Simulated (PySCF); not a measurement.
# C4H11AsGe: magnetic properties

What do calculations give for the magnetic properties of C4H11AsGe (`C=CCC[AsH][GeH3]`)?

Computed with PySCF 2.14.0 and routines of our own; the level stands in each step. Atoms count from 0.

## (1) The starting structure

17 atoms, charge 0, multiplicity 1; geometry from: GFN2-xTB.

## (2) Relaxing the molecule at PBE0-D3(BJ)/def2-SVP

What the job is given:

```
{"job": {"xc": "PBE0", "basis": "def2-SVP", "d3": "d3bj", "grid": 1, "kind": "geom"}, "charge": 0, "multiplicity": 1}
C     -3.137209    -0.640719     0.754944
C     -1.959646    -0.063079     0.893746
C     -1.266087     0.725985    -0.168601
C      0.089203     0.113192    -0.527767
As     1.381606     0.100254     0.995980
Ge     3.251385    -0.414826    -0.388637
H     -3.700300    -0.566898    -0.161952
H     -3.594741    -1.205571     1.549175
H     -1.410213    -0.149924     1.828156
H     -1.895552     0.775358    -1.061310
H     -1.107039     1.748996     0.193402
H      0.519527     0.660900    -1.371126
H     -0.059030    -0.922789    -0.849303
H      1.677163     1.579171     0.907404
H      3.300051     0.326038    -1.705204
H      4.613951    -0.190810     0.210790
H      3.289934    -1.863246    -0.810684
```

Started as:

```sh
$ OMP_NUM_THREADS=1 python excited_run.py task.json out
```

This one command runs all jobs of the session in turn.

Log:

```text
step   0  E = -4470.52578321  max force = 0.013613
step   1  E = -4470.53086759  max force = 0.004839
step   2  E = -4470.53114307  max force = 0.000429
step   3  E = -4470.53114266  max force = 0.000908
step   4  E = -4470.53114929  max force = 0.000116
optimisation converged
```

Run time: 60 s. Hardware: 1 thread of Arm Neoverse V1, shared host; peak memory 0.74 GiB.

Relaxation path:

```csv
step,energy from step 0 (eV),largest force component (eV/Å)
0,0.0000,0.7000
1,-0.1384,0.2488
2,-0.1458,0.0221
3,-0.1458,0.0467
4,-0.1460,0.0060
```

Close pairs (by a distance rule), those that changed most:

```csv
bond,before (Å),after (Å),change (Å)
As4–Ge5,2.383,2.420,+0.037
Ge5–H15,1.505,1.540,+0.034
Ge5–H16,1.509,1.541,+0.032
Ge5–H14,1.511,1.543,+0.032
As4–H13,1.511,1.529,+0.018
C0–H6,1.079,1.095,+0.017
C0–H7,1.077,1.093,+0.017
C0–C1,1.319,1.333,+0.015
```

The final coordinates are the input of the step that follows.

```csv
at the end point,value
point group (found at 0.08 Å tolerance),C1
"rotational constants (GHz, main isotopes)","4.408, 0.547, 0.519"
dipole moment (D),1.01
```

## (3) Magnetic properties: GIAO BHandHLYP/pcSseg-1

What the job is given:

```
{"job": {"kind": "mag", "xc": "BHandHLYP", "basis": "pcSseg-1", "isotopologues": 2}, "charge": 0, "multiplicity": 1}
C     -3.095983    -0.589927     1.046535
C     -1.903487    -0.007550     1.176311
C     -1.211389     0.777397     0.105429
C      0.133553     0.189983    -0.326341
As     1.480151     0.160432     1.143309
Ge     3.380088    -0.362608    -0.261590
H     -3.667243    -0.517030     0.114791
H     -3.548476    -1.156535     1.864629
H     -1.365709    -0.109569     2.128050
H     -1.870027     0.848245    -0.776851
H     -1.054326     1.814273     0.456302
H      0.538118     0.750508    -1.181790
H      0.002752    -0.856322    -0.646571
H      1.777266     1.659373     1.087044
H      3.369011     0.459826    -1.567381
H      4.685145    -0.083124     0.506124
H      3.330402    -1.859601    -0.624681
```

Method: GIAO BHandHLYP/pcSseg-1 magnetisability, rotational g tensor and spin-rotation constants, non-relativistic, gas phase.

Log:

```text
coarse grid: 62664 points
cycle   1  E = -4471.2088059328  dE = -1.139e+00  |g| = 8.879e-01  |ddm| = 3.719e+00
cycle   2  E = -4471.2308061102  dE = -2.200e-02  |g| = 6.438e-01  |ddm| = 6.499e-01
cycle   3  E = -4471.2628390366  dE = -3.203e-02  |g| = 9.243e-02  |ddm| = 3.825e-01
cycle   4  E = -4471.2637176327  dE = -8.786e-04  |g| = 2.308e-02  |ddm| = 7.059e-02
cycle   5  E = -4471.2638002004  dE = -8.257e-05  |g| = 6.708e-03  |ddm| = 2.113e-02
cycle   6  E = -4471.2638101022  dE = -9.902e-06  |g| = 2.541e-03  |ddm| = 8.016e-03
final grid: 130040 points
cycle   7  E = -4471.2637873459  dE =  7.130e-07  |g| = 3.063e-03  |ddm| = 4.523e-03
cycle   8  E = -4471.2637858351  dE =  1.511e-06  |g| = 3.887e-03  |ddm| = 5.400e-03
cycle   9  E = -4471.2637896730  dE = -3.838e-06  |g| = 1.484e-04  |ddm| = 3.032e-03
cycle  10  E = -4471.2637896758  dE = -2.809e-09  |g| = 2.248e-05  |ddm| = 1.091e-04
cycle  11  E = -4471.2637896759  dE = -1.000e-10  |g| = 7.909e-06  |ddm| = 3.356e-05
converged SCF energy = -4471.2637896759

Magnetisability tensor (1e-30 J/T^2)
    -1716.67       49.51       12.99
       49.51    -1732.43      -53.78
       12.99      -53.78    -1634.42
isotropic -1694.51   principal values   -1790.81  -1682.79  -1609.93
isotropic susceptibility -102.046 1e-6 cm^3/mol

Inertial axes            a          b          c
rot. const./GHz      4.4082     0.5467     0.5186
chi total          -103.909    -99.311   -102.917
chi diamagnetic    -406.768  -2214.815  -2311.332
chi paramagnetic    302.859   2115.504   2208.415
quadrupole/D A       -0.406      0.278      0.128
g nuclear            0.6031     0.5391     0.5349
g electronic        -0.6272    -0.5434    -0.5381
g total             -0.0241    -0.0043    -0.0032

Spin-rotation constants (kHz, H = +C I.J)
atom  isotope        aa         bb         cc
  4   75As        5.599      0.572      0.650
  6     1H       -0.343      0.030     -0.051
  7     1H       -0.254     -0.021     -0.014
  8     1H       -0.358      0.039     -0.047
  9     1H       -0.375      0.006     -0.051
 10     1H       -0.470     -0.042      0.003
 11     1H       -0.318     -0.034     -0.024
 12     1H       -0.477     -0.048     -0.003
 13     1H       -0.431     -0.057      0.009
 14     1H       -0.368     -0.014     -0.020
 15     1H       -0.112     -0.018     -0.046
 16     1H       -0.383     -0.040      0.005
  0    13C*       1.090      0.221      0.135
  1    13C*       1.280      0.259      0.139
  2    13C*       0.774      0.095      0.090
  3    13C*       0.634      0.089      0.081
  5   73Ge*      -1.029     -0.137     -0.133
* in the singly substituted isotopologue

Isotopologues: g along a, b, c
2H    at 6,7,8,9,10,11,    -0.0194    -0.0039    -0.0028
13C   at 0                 -0.0241    -0.0042    -0.0031
```

Run time: 45 s. Hardware: 1 thread of Arm Neoverse V1, shared host; peak memory 0.99 GiB.

Key values:

```csv
quantity,value
magnetisability,-1695·10⁻³⁰ J/T²
molar susceptibility,-102.0·10⁻⁶ cm³/mol
"rotational g (a, b, c)","-0.0241, -0.0043, -0.0032"
```

## (4) Magnetic properties: GIAO HSE06/STO-2G

The job, as its differences from that of step 3:

```diff
@@ -1,2 +1,2 @@
-{"job": {"kind": "mag", "xc": "BHandHLYP", "basis": "pcSseg-1", "isotopologues": 2}, "charge": 0, "multiplicity": 1}
+{"job": {"kind": "mag", "xc": "HSE06", "basis": "STO-2G", "scf": {"max_cycle": 52}}, "charge": 0, "multiplicity": 1}
 C     -3.095983    -0.589927     1.046535
```

With the program's defaults for keys left out, this is: GIAO HSE06/STO-2G magnetisability, rotational g tensor and spin-rotation constants, non-relativistic, gas phase.

Log:

```text
final grid: 130040 points
cycle   1  E = -4308.0867887594  dE = -1.145e+01  |g| = 1.346e+00  |ddm| = 6.253e+00
cycle   2  E = -4126.0638442978  dE =  1.820e+02  |g| = 1.357e+01  |ddm| = 2.310e+01
cycle   3  E = -4278.5200935385  dE = -1.525e+02  |g| = 6.735e+00  |ddm| = 1.934e+01
cycle   4  E = -4307.9964809205  dE = -2.948e+01  |g| = 1.563e+00  |ddm| = 1.064e+01
cycle   5  E = -4310.3617876306  dE = -2.365e+00  |g| = 2.307e-01  |ddm| = 4.000e+00
cycle   6  E = -4310.3845065843  dE = -2.272e-02  |g| = 9.708e-02  |ddm| = 5.998e-01
cycle   7  E = -4310.3852208796  dE = -7.143e-04  |g| = 8.998e-02  |ddm| = 1.891e-01
cycle   8  E = -4310.3876462892  dE = -2.425e-03  |g| = 3.628e-02  |ddm| = 9.869e-02
cycle   9  E = -4310.3880798830  dE = -4.336e-04  |g| = 1.885e-02  |ddm| = 4.490e-02
cycle  10  E = -4310.3881984382  dE = -1.186e-04  |g| = 8.979e-03  |ddm| = 2.507e-02
cycle  11  E = -4310.3882289995  dE = -3.056e-05  |g| = 2.959e-03  |ddm| = 1.742e-02
cycle  12  E = -4310.3882315196  dE = -2.520e-06  |g| = 1.410e-03  |ddm| = 7.510e-03
cycle  13  E = -4310.3882322464  dE = -7.268e-07  |g| = 1.701e-04  |ddm| = 2.355e-03
cycle  14  E = -4310.3882322574  dE = -1.097e-08  |g| = 3.228e-05  |ddm| = 3.654e-04
cycle  15  E = -4310.3882322578  dE = -4.447e-10  |g| = 8.173e-06  |ddm| = 7.000e-05
converged SCF energy = -4310.3882322578

Magnetisability tensor (1e-30 J/T^2)
    -1796.20       63.09       18.06
       63.09    -1834.44      -78.51
       18.06      -78.51    -1709.33
isotropic -1779.99   principal values   -1909.39  -1760.25  -1670.33
isotropic susceptibility -107.194 1e-6 cm^3/mol

Inertial axes            a          b          c
rot. const./GHz      4.4082     0.5467     0.5186
chi total          -108.931   -104.180   -108.469
chi diamagnetic    -397.255  -2204.489  -2302.221
chi paramagnetic    288.324   2100.309   2193.751
quadrupole/D A       -0.173     -0.870      1.043
g nuclear            0.6031     0.5391     0.5349
g electronic        -0.5971    -0.5395    -0.5345
g total              0.0060    -0.0004     0.0004

Spin-rotation constants (kHz, H = +C I.J)
atom  isotope        aa         bb         cc
  4   75As        2.588      0.213      0.291
  6     1H       -0.387      0.025     -0.052
  7     1H       -0.282     -0.024     -0.017
  8     1H       -0.395      0.028     -0.049
  9     1H       -0.392     -0.004     -0.053
 10     1H       -0.477     -0.045     -0.007
 11     1H       -0.375     -0.038     -0.029
 12     1H       -0.484     -0.049     -0.008
 13     1H       -0.431     -0.052      0.004
 14     1H       -0.459     -0.018     -0.023
 15     1H       -0.119     -0.024     -0.056
 16     1H       -0.443     -0.046      0.006
  0    13C*       0.520      0.112      0.058
  1    13C*       0.567      0.120      0.058
  2    13C*       0.254      0.031      0.030
  3    13C*       0.178      0.025      0.029
  5   73Ge*      -1.016     -0.145     -0.142
* in the singly substituted isotopologue
```

It took 22 s on 1 thread of Arm Neoverse V1, shared host; peak memory 0.78 GiB.

These settings were drawn to be risky (HSE06/STO-2G; max cycle 52); the run ended normally, but its values are left out of the summary.

## (5) Outcome

```
                                                quantity                      value
                                             point group                         C1
                    rotational constants (main isotopes)       4.41, 0.55, 0.52 GHz
       magnetisability (step 3, GIAO BHandHLYP/pcSseg-1)           -1695·10⁻³⁰ J/T²
  molar susceptibility (step 3, GIAO BHandHLYP/pcSseg-1)        -102.0·10⁻⁶ cm³/mol
rotational g (a, b, c) (step 3, GIAO BHandHLYP/pcSseg-1)  -0.0241, -0.0043, -0.0032
```

What this shows: The optimisation took 4 steps and gained 0.146 eV; among the close pairs (by a distance rule), As4–Ge5 changed most, from 2.383 to 2.420 Å. Steps that list no spin-orbit terms leave them out, which matters at and beside the heavy atoms. Vibrational averaging and real surroundings are missing from these values.
